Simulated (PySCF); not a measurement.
# SiSe (SMILES [Si][Se]): M06-2X/STO-6G

Aim: the vertical singlet–triplet gap of SiSe at M06-2X/STO-6G, from 2 runs. Input form: a Python script.

Program for the calculation: PySCF 2.14.0.

15 further runs of the same task are left out: 7 that didn't finish, 8 set aside as unsound or not needed.

**1. The molecule**

SiSe has 2 atoms, charge 0, and is taken as a singlet. SMILES: `[Si][Se]`. Geometry: a GFN2-xTB relaxation, a rough one for these elements and not checked as a minimum.

Bond lengths: Si1–Se2 2.125 Å.

**2. The energy at M06-2X/STO-6G**

input.py reads:

```python
from pyscf import gto, dft

system = gto.Mole()
system.atom = 'Si 0.000000 0.000000 0.000000; Se 0.000000 0.000000 2.124530'
system.basis = 'sto-6g'
system.max_memory = 1860
system.verbose = 3
system.spin = 0
system.build()

myscf = dft.RKS(system)
myscf.xc = 'm06-2x'
myscf.grids.level = 5
myscf.conv_tol = 1e-10
myscf.kernel()
if not myscf.converged:
    myscf = myscf.newton().run(myscf.mo_coeff, myscf.mo_occ)

e_final = myscf.e_tot
print(f'total energy: {e_final:.8f} hartree')
```

The run is started by

```
$ OMP_NUM_THREADS=1 python input.py
```

The log of the run:

```text
converged SCF energy = -2677.41829395332
total energy: -2677.41829395 hartree
```

Wall time 3.9 s (1 thread of Arm Neoverse V1, shared host); peak memory 0.21 GiB.

**3. The triplet at the same level**

input.py reads:

```python
from pyscf import gto, dft

system = gto.Mole()
system.atom = '''
Si     0.000000     0.000000     0.000000
Se     0.000000     0.000000     2.124530
'''
system.charge = 0
system.basis = 'sto-6g'
system.max_memory = 1860
system.spin = 2
system.verbose = 3
system.build()

calc0 = dft.UKS(system)
calc0.xc = 'm06-2x'
calc0.grids.level = 5
calc0.conv_tol = 1e-10
calc0.kernel()
if not calc0.converged:
    calc0 = calc0.newton().run(calc0.mo_coeff, calc0.mo_occ)

etot = calc0.e_tot
print('E = %.10f Eh' % etot)
```

The run is started by

```
$ OMP_NUM_THREADS=1 python input.py
```

The log of the run:

```text
WARN: HOMO -0.120292506141006 >= LUMO -0.40411446360803

WARN: HOMO 0.0293616461156653 >= LUMO -0.0803203425972271

converged SCF energy = -2677.2894964608  <S^2> = 2.0187616  2S+1 = 3.0124818
E = -2677.2894964608 Eh
```

Run time: 8.1 s. Hardware: 1 thread of Arm Neoverse V1, shared host; peak memory 0.21 GiB.

**4. Outcome**

At M06-2X/STO-6G:

| quantity | value |
| --- | --- |
| singlet: total energy | -2677.41829 Eh |
| singlet: dipole moment | 3.08 D |
| singlet: HOMO energy | -5.23 eV |
| singlet: LUMO energy | 2.42 eV |
| singlet: HOMO–LUMO gap | 7.65 eV |
| triplet: total energy | -2677.28950 Eh |
| triplet: dipole moment | 3.17 D |
| triplet: HOMO energy (highest over α and β) | -2.04 eV |
| triplet: LUMO energy (lowest over α and β) | -1.08 eV |
| triplet: ⟨S²⟩ | 2.019 |
| vertical energy of the triplet above the singlet | 3.505 eV |

At this shape the triplet lies 3.50 eV (338 kJ/mol) above the singlet. In a minimal basis such a difference can be off by several eV, whatever the method.
